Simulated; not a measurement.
# C3H9Ga: relaxing the atoms and nudged elastic band

Aim: for C3H9Ga, 3 runs in a chain (relaxing the atoms and nudged elastic band).

Method: DFT B3LYP, Gaussian basis def2-TZVP.

### 1 Starting point

Bond lengths: Ga1–C2 1.977 Å, C2–H3 1.094 Å, C2–H4 1.094 Å, C2–H5 1.090 Å, Ga1–C6 1.977 Å, C6–H7 1.094 Å, C6–H8 1.094 Å, C6–H9 1.090 Å, Ga1–C10 1.977 Å, C10–H11 1.093 Å, C10–H12 1.094 Å, C10–H13 1.090 Å. Angles (14 of 21 angles, heavy atoms first): C2–Ga1–C6 120.0°, C2–Ga1–C10 120.0°, C6–Ga1–C10 120.0°, Ga1–C2–H3 110.1°, Ga1–C2–H4 110.2°, Ga1–C2–H5 113.0°, Ga1–C6–H7 110.1°, Ga1–C6–H8 110.3°, Ga1–C6–H9 112.9°, Ga1–C10–H11 110.3°, Ga1–C10–H12 110.1°, Ga1–C10–H13 112.9°, H3–C2–H4 106.6°, H3–C2–H5 108.3°.

Coordinates:

```xyz
13

Ga    0.0000    0.0000    0.0000
C     1.9770    0.0128   -0.0018
H     2.3577   -0.5034    0.8840
H     2.3582   -0.5338   -0.8688
H     2.3957    1.0195   -0.0184
C    -0.9996    1.7057    0.0029
H    -0.7437    2.2902    0.8912
H    -0.7160    2.3124   -0.8616
H    -2.0807    1.5650   -0.0150
C    -0.9772   -1.7186   -0.0008
H    -1.6556   -1.7702    0.8552
H    -1.5996   -1.7959   -0.8968
H    -0.3150   -2.5843    0.0314
```

### 2 Relaxing the atoms: C3H9Ga

input.yaml

```yaml
relax:
  f_tol: 0.001
  max_steps: 200
crystal:
  periodic: [false, false, false]
  atoms:
    - { symbol: Ga, position_ang: [0.0, 0.0, 0.0] }
    - { symbol: C, position_ang: [1.976985, 0.012843, -0.001813] }
    - { symbol: H, position_ang: [2.357655, -0.503393, 0.884027] }
    - { symbol: H, position_ang: [2.358194, -0.533778, -0.868815] }
    - { symbol: H, position_ang: [2.395661, 1.019503, -0.018409] }
    - { symbol: C, position_ang: [-0.999569, 1.705703, 0.002852] }
    - { symbol: H, position_ang: [-0.743704, 2.290174, 0.891174] }
    - { symbol: H, position_ang: [-0.716001, 2.312419, -0.861574] }
    - { symbol: H, position_ang: [-2.080678, 1.564953, -0.015025] }
    - { symbol: C, position_ang: [-0.977194, -1.718624, -0.000778] }
    - { symbol: H, position_ang: [-1.655587, -1.770211, 0.855197] }
    - { symbol: H, position_ang: [-1.599617, -1.795894, -0.896835] }
    - { symbol: H, position_ang: [-0.314955, -2.584258, 0.031447] }
basis:
  gaussian: { orbitals: def2-TZVP }
hamiltonian:
  xc: { name: B3LYP }
scf:
  lower_state_search: "off"
```

Command:

```sh
dft run input.yaml --threads 8 --pin off --max-ram 16384MiB --backend cpu --events-out ev --progress --plain --runs-dir out
```

Output:

```text
Warning: RAYON_NUM_THREADS=8 ignored (pool sized by the plan → 8); use --threads N
The last accepted step is kept in <dir> (removed where the run ends without a failure and the disk answers)
Engine: dft, x86_64-unknown-linux-gnu
Functional definition: B3LYP
  parameter a0 = 0.2
  parameter ax = 0.72
  parameter ac = 0.81
  exchange = (1 - a0 - ax)*slater_x + ax*b88_x + a0*exact_x
  correlation = (1 - ac)*vwn_rpa_c + ac*lyp_c
these checks for a lower state are left out or cut short: stability, starts, cluster_reference, orbital_swaps, neighbouring_geometries, increment
1339 factors; their error is unknown
mean field evaluation 1: about -55619.6264 eV, gradient 9.6e1 eV
mean field evaluation 2: about -55608.7513 eV, gradient 1.1e2 eV
mean field evaluation 4: about -55638.9852 eV, gradient 6.0e0 eV
mean field evaluation 8: about -55639.0318 eV, gradient 1.0e-2 eV
mean field evaluation 16: about -55639.1603 eV, gradient 2.7e-3 eV
mean field -55639.16033645 eV, -2044.7014287871 hartree, gradient 8.8e-6 eV, S^2 0.000000; 0 other end points of the search recorded, 0 dependent functions left out
the calculation of the forces begins
reference -55639.16064119 eV, -2044.7014399862 hartree; 29, 29 occupied and 166, 166 virtual orbitals, 1339 factors
relax step   1: F+E_penalty+E_count = -55639.16033645 eV  Δ(F+E_penalty+E_count) = +0.000e0 eV  max|allowed force component| = 2.066e-1 eV/Å  Δτ_max = 0.0000 Å  (15 SCF iters, accepted)
these checks for a lower state are left out or cut short: stability, starts, cluster_reference, orbital_swaps, neighbouring_geometries, increment
1339 factors; their error is unknown
mean field -55639.16453108 eV, -2044.7015829368 hartree, gradient 6.4e-7 eV, S^2 0.000000; 0 other end points of the search recorded, 0 dependent functions left out
the calculation of the forces begins
reference -55639.16483636 eV, -2044.7015941557 hartree; 29, 29 occupied and 166, 166 virtual orbitals, 1339 factors
relax step   2: F+E_penalty+E_count = -55639.16453108 eV  Δ(F+E_penalty+E_count) = -4.195e-3 eV  max|allowed force component| = 9.613e-2 eV/Å  Δτ_max = 0.0103 Å  (20 SCF iters, accepted)
these checks for a lower state are left out or cut short: stability, starts, cluster_reference, orbital_swaps, neighbouring_geometries, increment
1339 factors; their error is unknown
mean field evaluation 32: about -55639.1645 eV, gradient 3.0e-6 eV
mean field -55639.16448606 eV, -2044.7015812824 hartree, gradient 3.0e-6 eV, S^2 0.000000; 0 other end points of the search recorded, 0 dependent functions left out
the calculation of the forces begins
reference -55639.16479109 eV, -2044.7015924920 hartree; 29, 29 occupied and 166, 166 virtual orbitals, 1339 factors
relax step   3: F+E_penalty+E_count = -55639.16448606 eV  Δ(F+E_penalty+E_count) = +4.502e-5 eV  max|allowed force component| = 1.053e-1 eV/Å  Δτ_max = 0.0073 Å  (19 SCF iters, rejected (line search))
these checks for a lower state are left out or cut short: stability, starts, cluster_reference, orbital_swaps, neighbouring_geometries, increment
1339 factors; their error is unknown
mean field -55639.16514590 eV, -2044.7016055310 hartree, gradient 6.2e-7 eV, S^2 0.000000; 0 other end points of the search recorded, 0 dependent functions left out
the calculation of the forces begins
reference -55639.16545119 eV, -2044.7016167504 hartree; 29, 29 occupied and 166, 166 virtual orbitals, 1339 factors
relax step   4: F+E_penalty+E_count = -55639.16514590 eV  Δ(F+E_penalty+E_count) = -6.148e-4 eV  max|allowed force component| = 2.087e-2 eV/Å  Δτ_max = 0.0035 Å  (21 SCF iters, accepted)
these checks for a lower state are left out or cut short: stability, starts, cluster_reference, orbital_swaps, neighbouring_geometries, increment
1339 factors; their error is unknown
mean field -55639.16525706 eV, -2044.7016096163 hartree, gradient 6.2e-7 eV, S^2 0.000000; 0 other end points of the search recorded, 0 dependent functions left out
the calculation of the forces begins
reference -55639.16556249 eV, -2044.7016208406 hartree; 29, 29 occupied and 166, 166 virtual orbitals, 1339 factors
relax step   5: F+E_penalty+E_count = -55639.16525706 eV  Δ(F+E_penalty+E_count) = -1.112e-4 eV  max|allowed force component| = 6.383e-4 eV/Å  Δτ_max = 0.0028 Å  (21 SCF iters, accepted)
Total energy: -55639.16556249 eV, -2044.7016208406 hartree
Atom 0 at     0.000060     0.000003     0.000031 Å, force     0.000008     0.000036    -0.000088 eV/Å
Atom 1 at     1.992249     0.011945    -0.001635 Å, force     0.000249    -0.000509     0.000099 eV/Å
Atom 2 at     2.371315    -0.503753     0.884852 Å, force     0.000070     0.000222    -0.000143 eV/Å
Atom 3 at     2.371942    -0.533397    -0.869750 Å, force     0.000106     0.000262     0.000084 eV/Å
Atom 4 at     2.407943     1.019602    -0.017857 Å, force     0.000405     0.000102     0.000030 eV/Å
Atom 5 at    -1.006439     1.719288     0.002812 Å, force     0.000380     0.000446     0.000143 eV/Å
Atom 6 at    -0.750344     2.302200     0.891732 Å, force    -0.000228    -0.000046    -0.000165 eV/Å
Atom 7 at    -0.723113     2.323946    -0.862775 Å, force    -0.000299    -0.000013     0.000012 eV/Å
Atom 8 at    -2.086922     1.575463    -0.014836 Å, force    -0.000270     0.000260    -0.000024 eV/Å
Atom 9 at    -0.985586    -1.731318    -0.000941 Å, force    -0.000638     0.000056    -0.000165 eV/Å
Atom 10 at    -1.661991    -1.782073     0.856317 Å, force     0.000144    -0.000259    -0.000019 eV/Å
Atom 11 at    -1.606906    -1.807569    -0.897509 Å, force     0.000180    -0.000114     0.000226 eV/Å
Atom 12 at    -0.321020    -2.594900     0.031007 Å, force    -0.000106    -0.000443     0.000010 eV/Å
Dipole moment:     0.000016     0.000003     0.000022 e Å
Checks for a lower state left out: stability, starts, cluster_reference, orbital_swaps, neighbouring_geometries, increment
```

Run time: 24 s. Hardware: 8 threads of Intel Xeon at 2.50GHz (Skylake/Cascade Lake), shared host; peak memory 0.53 GiB.

Relaxation path:

| step | E - E(step 1) (eV) | largest force component (eV/Å) |
| --- | --- | --- |
| 1 | 0.0000 | 0.2066 |
| 2 | -0.0042 | 0.0961 |
| 3 | -0.0042 | 0.1053 |
| 4 | -0.0048 | 0.0209 |
| 5 | -0.0049 | 0.0006 |

Step 1 is the start. Step 3 was tried and not accepted.

Before: Bond lengths: Ga1–C2 1.977 Å, C2–H3 1.094 Å, C2–H4 1.094 Å, C2–H5 1.090 Å, Ga1–C6 1.977 Å, C6–H7 1.094 Å, C6–H8 1.094 Å, C6–H9 1.090 Å, Ga1–C10 1.977 Å, C10–H11 1.093 Å, C10–H12 1.094 Å, C10–H13 1.090 Å. Angles (14 of 21 angles, heavy atoms first): C2–Ga1–C6 120.0°, C2–Ga1–C10 120.0°, C6–Ga1–C10 120.0°, Ga1–C2–H3 110.1°, Ga1–C2–H4 110.2°, Ga1–C2–H5 113.0°, Ga1–C6–H7 110.1°, Ga1–C6–H8 110.3°, Ga1–C6–H9 112.9°, Ga1–C10–H11 110.3°, Ga1–C10–H12 110.1°, Ga1–C10–H13 112.9°, H3–C2–H4 106.6°, H3–C2–H5 108.3°.

After: Bond lengths: Ga1–C2 1.992 Å, C2–H3 1.093 Å, C2–H4 1.093 Å, C2–H5 1.090 Å, Ga1–C6 1.992 Å, C6–H7 1.093 Å, C6–H8 1.093 Å, C6–H9 1.090 Å, Ga1–C10 1.992 Å, C10–H11 1.093 Å, C10–H12 1.093 Å, C10–H13 1.090 Å. Angles (14 of 21 angles, heavy atoms first): C2–Ga1–C6 120.0°, C2–Ga1–C10 120.0°, C6–Ga1–C10 120.0°, Ga1–C2–H3 110.1°, Ga1–C2–H4 110.2°, Ga1–C2–H5 112.8°, Ga1–C6–H7 110.1°, Ga1–C6–H8 110.2°, Ga1–C6–H9 112.8°, Ga1–C10–H11 110.2°, Ga1–C10–H12 110.0°, Ga1–C10–H13 112.8°, H3–C2–H4 106.7°, H3–C2–H5 108.4°.

[end of part 1 of 3]
